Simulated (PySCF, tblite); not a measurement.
# C₂H₅I: geometry, vibrations, single-point energies

Aim: compute the geometry, vibrations, single-point energies of C₂H₅I (`CCI`).

Computed with tblite 0.8.0 and PySCF 2.14.0 and routines of our own; the level stands in each step. Atoms count from 0.

3 further runs of the same task are left out: 3 for a known fault of the program.

## (1) The starting structure

8 atoms, charge 0, multiplicity 1; geometry from: start built from the parent or by distance geometry.

## (2) Optimising the geometry with GFN2-xTB

The job: settings as JSON, then the geometry in Å.

```
{"job": {"kind": "relax", "xc": "GFN2-xTB", "basis": "xTB"}, "charge": 0, "multiplicity": 1}
C     -0.744200     0.215000     0.037000
C      0.581700    -0.437200    -0.071300
I      2.065700     1.112300    -0.233800
H     -1.204200     0.033800     1.006200
H     -1.484500    -0.152500    -0.705300
H     -0.696700     1.319100    -0.111200
H      0.831800    -0.929400     0.917800
H      0.668300    -1.142300    -0.888600
```

Run with:

```bash
> OMP_NUM_THREADS=1 python redox_run.py task.json out
```

The driver reads the jobs from task.json and runs them one after another.

Log:

```text
step      E/eV     max force
  0    -289.18592    2.287
  1    -289.27911    0.568
  2    -289.29417    0.482
  3    -289.32852    0.299
  4    -289.33638    0.258
  5    -289.34319    0.218
  6    -289.34892    0.214
  7    -289.35361    0.195
  8    -289.35611    0.126
  9    -289.35712    0.080
 10    -289.35755    0.061
 11    -289.35795    0.071
 12    -289.35836    0.090
 13    -289.35865    0.067
 14    -289.35878    0.028
 15    -289.35884    0.025
 16    -289.35891    0.037
 17    -289.35904    0.064
 18    -289.35924    0.077
 19    -289.35956    0.075
 20    -289.36008    0.106
 21    -289.36109    0.143
 22    -289.36287    0.229
 23    -289.36531    0.278
 24    -289.36287    0.750
 25    -289.37588    0.520
 26    -289.38488    0.251
 27    -289.39723    0.440
 28    -289.40683    0.801
 29    -289.42653    0.523
 30    -289.44828    0.342
 31    -289.47076    0.288
 32    -289.48275    0.213
 33    -289.48531    0.230
 34    -289.48922    0.226
 35    -289.49198    0.154
 36    -289.49413    0.064
 37    -289.49447    0.061
 38    -289.49483    0.046
 39    -289.49510    0.032
 40    -289.49528    0.028
 41    -289.49535    0.016
 42    -289.49538    0.012
 43    -289.49539    0.009
```

Step by step: (not every step is listed)

```csv
step,energy from step 0 (eV),largest force (eV/Å)
0,0.0000,2.2873
1,-0.0932,0.5680
2,-0.1082,0.4818
3,-0.1426,0.2989
4,-0.1505,0.2576
5,-0.1573,0.2177
6,-0.1630,0.2136
7,-0.1677,0.1948
8,-0.1702,0.1265
11,-0.1720,0.0714
14,-0.1729,0.0276
17,-0.1731,0.0636
20,-0.1742,0.1061
23,-0.1794,0.2783
26,-0.1990,0.2510
29,-0.2406,0.5226
32,-0.2968,0.2133
35,-0.3061,0.1537
38,-0.3089,0.0457
39,-0.3092,0.0316
40,-0.3094,0.0277
41,-0.3094,0.0158
42,-0.3095,0.0117
43,-0.3095,0.0093
```

Distances of close pairs at the start and the end, largest changes first:

| bond | before (Å) | after (Å) | change (Å) |
| --- | --- | --- | --- |
| C1–H6 | 1.133 | 1.087 | -0.046 |
| C0–C1 | 1.482 | 1.511 | +0.030 |
| C0–H5 | 1.115 | 1.088 | -0.027 |
| C0–H4 | 1.111 | 1.090 | -0.021 |
| C1–I2 | 2.152 | 2.167 | +0.015 |
| C1–H7 | 1.083 | 1.087 | +0.004 |
| C0–H3 | 1.088 | 1.088 | +0.000 |

The end geometry stands in the next job.

## (3) Harmonic vibrations with GFN2-xTB

The job: settings as JSON, then the geometry in Å.

```
{"job": {"kind": "ir", "xc": "GFN2-xTB", "basis": "xTB"}, "charge": 0, "multiplicity": 1}
C     -0.786860     0.232252     0.052650
C      0.575498    -0.399956    -0.115019
I      2.173430     1.004195     0.296257
H     -0.932614     0.587137     1.070919
H     -1.555657    -0.508122    -0.168341
H     -0.914366     1.073433    -0.625755
H      0.723640    -1.227248     0.574338
H      0.735044    -0.742867    -1.134180
```

Log:

```text
mode    cm-1     km/mol
  1     248.8      0.13
  2     263.1      1.33
  3     539.6     14.91
  4     779.0      5.30
  5    1016.4      9.50
  6    1028.1      0.41
  7    1088.0      2.97
  8    1228.7      0.25
  9    1247.5     88.66
 10    1413.0     14.63
 11    1450.3      0.80
 12    1487.4      7.71
 13    1494.0      2.70
 14    3010.6     10.62
 15    3012.0      4.77
 16    3016.6     24.40
 17    3035.8     27.69
 18    3039.6     17.93
ZPE 169.861  H(298)-E 183.409  G(298)-E 95.698 kJ/mol  S 294.19 J/(mol K)
```

The strongest bands and the atoms that carry them (share of the mass-weighted mode):

```
cm⁻¹  km/mol                               atoms
 540    14.9                             C1 71 %
1016     9.5           H4 40 %, C0 22 %, C1 11 %
1248    88.7           H7 37 %, H6 36 %, C1 16 %
1413    14.6  H4 26 %, H5 23 %, H3 23 %, C0 16 %
3011    10.6                    H4 71 %, H7 14 %
3017    24.4           H6 41 %, H7 33 %, H4 20 %
3036    27.7                    H5 42 %, H3 39 %
3040    17.9                    H3 48 %, H5 45 %
```

## (4) Relaxing the molecule at PBE0-D3(BJ)/def2-SVP

Settings changed since step 3:

```diff
@@ -1,2 +1,2 @@
-{"job": {"kind": "ir", "xc": "GFN2-xTB", "basis": "xTB"}, "charge": 0, "multiplicity": 1}
+{"job": {"xc": "PBE0", "basis": "def2-SVP", "d3": "d3bj", "grid": 1, "kind": "geom"}, "charge": 0, "multiplicity": 1}
 C     -0.786860     0.232252     0.052650
```

Log:

```text
step   0  E = -376.78266372  max force = 0.009761
step   1  E = -376.78321259  max force = 0.001872
step   2  E = -376.78322084  max force = 0.000060
optimisation converged
```

Wall time 4.9 s (1 thread of AMD EPYC 9R45, shared host).

Relaxation path:

```
step  energy from step 0 (eV)  largest force component (eV/Å)
   0                   0.0000                          0.5019
   1                  -0.0149                          0.0963
   2                  -0.0152                          0.0031
```

Close pairs (by a distance rule), those that changed most:

```csv
bond,before (Å),after (Å),change (Å)
C0–H4,1.090,1.103,+0.013
C0–H3,1.088,1.100,+0.011
C0–H5,1.088,1.100,+0.011
C1–H6,1.087,1.097,+0.010
C1–H7,1.087,1.097,+0.010
C0–C1,1.511,1.508,-0.003
C1–I2,2.167,2.165,-0.002
```

The final coordinates are the input of the step that follows.

```csv
at the end point,value
point group (found at 0.08 Å tolerance),Cs
"rotational constants (GHz, main isotopes)","29.561, 2.944, 2.772"
dipole moment (D),1.96
```

## (5) Harmonic vibrations (C₂H₅I): PBE0-D3(BJ)/def2-SVP

The job: settings as JSON, then the geometry in Å.

```
{"job": {"xc": "PBE0", "basis": "def2-SVP", "d3": "d3bj", "grid": 2, "kind": "hessian"}, "charge": 0, "multiplicity": 1}
C     -0.785737     0.243201     0.059598
C      0.565830    -0.402180    -0.118188
I      2.197458     0.967978     0.265694
H     -0.930538     0.607105     1.087126
H     -1.573861    -0.498903    -0.153235
H     -0.924356     1.091386    -0.626373
H      0.732969    -1.234930     0.576710
H      0.735581    -0.755118    -1.143298
```

Log:

```text
coarse grid: 30752 points
cycle   1  E = -374.7955427242  dE = -2.920e+01  |g| = 3.078e+00  |ddm| = 8.623e+00
cycle   2  E = -370.1077300983  dE =  4.688e+00  |g| = 3.677e+00  |ddm| = 2.109e+01
cycle   3  E = -375.6130529334  dE = -5.505e+00  |g| = 1.641e+00  |ddm| = 2.028e+01
cycle   4  E = -376.7247994410  dE = -1.112e+00  |g| = 4.639e-01  |ddm| = 3.358e+00
cycle   5  E = -376.7591521889  dE = -3.435e-02  |g| = 2.781e-01  |ddm| = 8.104e-01
cycle   6  E = -376.7804596690  dE = -2.131e-02  |g| = 9.934e-02  |ddm| = 4.101e-01
cycle   7  E = -376.7829807615  dE = -2.521e-03  |g| = 2.664e-02  |ddm| = 1.199e-01
cycle   8  E = -376.7832149286  dE = -2.342e-04  |g| = 4.554e-03  |ddm| = 3.874e-02
cycle   9  E = -376.7832205874  dE = -5.659e-06  |g| = 8.452e-04  |ddm| = 6.694e-03
final grid: 63320 points
cycle  10  E = -376.7832223271  dE =  1.182e-07  |g| = 1.071e-03  |ddm| = 2.774e-03
cycle  11  E = -376.7832218482  dE =  4.789e-07  |g| = 1.681e-03  |ddm| = 3.261e-03
cycle  12  E = -376.7832226944  dE = -8.462e-07  |g| = 8.490e-05  |ddm| = 1.855e-03
cycle  13  E = -376.7832226966  dE = -2.239e-09  |g| = 1.052e-05  |ddm| = 1.349e-04
cycle  14  E = -376.7832226967  dE = -2.848e-11  |g| = 2.430e-06  |ddm| = 1.319e-05
converged SCF energy = -376.7832226967

mode    cm-1
  1     260.9
  2     265.2
  3     517.7
  4     746.1
  5     976.1
  6     988.0
  7    1089.0
  8    1228.1
  9    1245.5
 10    1390.3
 11    1455.3
 12    1457.3
 13    1470.4
 14    3053.4
 15    3123.6
 16    3147.2
 17    3168.6
 18    3203.6
ZPE 172.180  H(298)-E 185.778  G(298)-E 98.038 kJ/mol  S 294.28 J/(mol K)
```

It took 29 s on 1 thread of AMD EPYC 9R45, shared host; peak memory 1.3 GiB.

Zero-point energy 172.18 kJ/mol (xTB gave 169.86).

## (6) Single point (C2H5I): wB97X-D3(BJ)/ma-def2-TZVP

Geometry: PBE0-D3(BJ)/def2-SVP.

Settings changed since step 5:

```diff
@@ -1,2 +1,2 @@
-{"job": {"xc": "PBE0", "basis": "def2-SVP", "d3": "d3bj", "grid": 2, "kind": "hessian"}, "charge": 0, "multiplicity": 1}
+{"job": {"kind": "sp", "xc": "wB97X", "basis": "ma-def2-TZVP", "d3": "d3bj", "grid": 2}, "charge": 0, "multiplicity": 1}
 C     -0.785737     0.243201     0.059598
```

Log:

```text
coarse grid: 30752 points
cycle   1  E = -375.3514427483  dE = -4.055e+01  |g| = 3.212e+00  |ddm| = 1.942e+01
cycle   2  E = -372.8359411210  dE =  2.516e+00  |g| = 3.463e+00  |ddm| = 2.983e+01
cycle   3  E = -376.8460578650  dE = -4.010e+00  |g| = 7.690e-01  |ddm| = 2.919e+01
cycle   4  E = -377.0850631679  dE = -2.390e-01  |g| = 2.313e-01  |ddm| = 1.341e+00
cycle   5  E = -377.0966841679  dE = -1.162e-02  |g| = 1.206e-01  |ddm| = 3.066e-01
cycle   6  E = -377.0995956212  dE = -2.911e-03  |g| = 2.669e-02  |ddm| = 1.148e-01
cycle   7  E = -377.0998307393  dE = -2.351e-04  |g| = 9.939e-03  |ddm| = 5.082e-02
cycle   8  E = -377.0998673770  dE = -3.664e-05  |g| = 2.795e-03  |ddm| = 1.681e-02
cycle   9  E = -377.0998719610  dE = -4.584e-06  |g| = 6.875e-04  |ddm| = 7.234e-03
final grid: 63320 points
cycle  10  E = -377.0998692213  dE = -3.669e-07  |g| = 3.884e-04  |ddm| = 2.188e-03
cycle  11  E = -377.0998692887  dE = -6.739e-08  |g| = 2.702e-04  |ddm| = 9.202e-04
cycle  12  E = -377.0998693068  dE = -1.808e-08  |g| = 7.557e-05  |ddm| = 2.443e-04
cycle  13  E = -377.0998693124  dE = -5.620e-09  |g| = 3.428e-05  |ddm| = 2.962e-04
converged SCF energy = -377.0998693124
```

Run time: 2.9 s. Hardware: 1 thread of AMD EPYC 9R45, shared host; peak memory 0.6 GiB.

## (7) Single point (C2H5I+ (doublet)): wB97X-D3(BJ)/ma-def2-TZVP

Geometry: PBE0-D3(BJ)/def2-SVP, that of another charge or spin state.

Settings changed since step 6:

```diff
@@ -1,2 +1,2 @@
-{"job": {"kind": "sp", "xc": "wB97X", "basis": "ma-def2-TZVP", "d3": "d3bj", "grid": 2}, "charge": 0, "multiplicity": 1}
+{"job": {"kind": "sp", "xc": "wB97X", "basis": "ma-def2-TZVP", "d3": "d3bj", "grid": 2}, "charge": 1, "multiplicity": 2}
 C     -0.785737     0.243201     0.059598
```

Log:

```text
final grid: 63320 points
cycle   1  E = -376.7465729960  dE = -8.175e-10  |g| = 1.341e-05  |ddm| = 4.096e-05
converged SCF energy = -376.7465729960
```

It took 9.5 s on 1 thread of AMD EPYC 9R45, shared host; peak memory 0.63 GiB.

## (8) Relaxing the molecule with GFN2-xTB

This step treats C2H5I+ (doublet), labelled `CC[I+]` (the label fixes atoms and charge, not where charge and spin sit).

The job: settings as JSON, then the geometry in Å.

```
{"job": {"kind": "relax", "xc": "GFN2-xTB", "basis": "xTB"}, "charge": 1, "multiplicity": 2}
C     -0.769500     0.237100     0.054300
C      0.555100    -0.393500    -0.141200
I      2.214900     0.960400     0.268900
H     -0.933000     0.621700     1.066500
H     -1.577100    -0.502700    -0.141900
H     -0.935400     1.089700    -0.635200
H      0.733400    -1.229100     0.565700
H      0.747000    -0.746100    -1.138300
```

Log:

```text
step      E/eV     max force
  0    -274.93439    1.036
  1    -274.96100    0.267
  2    -274.96415    0.153
  3    -274.96691    0.183
  4    -274.96948    0.152
  5    -274.97113    0.100
  6    -274.97194    0.082
  7    -274.97265    0.091
  8    -274.97360    0.100
  9    -274.97439    0.072
 10    -274.97476    0.039
 11    -274.97491    0.034
 12    -274.97504    0.041
 13    -274.97521    0.039
 14    -274.97532    0.024
 15    -274.97535    0.010
 16    -274.97536    0.005
```

Relaxation path:

```csv
step,energy from step 0 (eV),largest force (eV/Å)
0,0.0000,1.0359
1,-0.0266,0.2666
2,-0.0298,0.1534
3,-0.0325,0.1832
4,-0.0351,0.1515
5,-0.0367,0.1001
6,-0.0376,0.0824
7,-0.0383,0.0908
8,-0.0392,0.1001
9,-0.0400,0.0715
10,-0.0404,0.0387
11,-0.0405,0.0345
12,-0.0406,0.0407
13,-0.0408,0.0388
14,-0.0409,0.0239
15,-0.0410,0.0100
16,-0.0410,0.0051
```

Close pairs (by a distance rule), those that changed most:

| bond | before (Å) | after (Å) | change (Å) |
| --- | --- | --- | --- |
| C1–H7 | 1.075 | 1.101 | +0.026 |
| C0–H4 | 1.113 | 1.091 | -0.022 |
| C0–H5 | 1.109 | 1.096 | -0.013 |
| C0–C1 | 1.480 | 1.489 | +0.009 |
| C1–H6 | 1.109 | 1.101 | -0.008 |
| C1–I2 | 2.181 | 2.177 | -0.004 |
| C0–H3 | 1.095 | 1.095 | +0.000 |

The next job starts from the end point, and lists it.

(Part 1 of 2 ends here.)
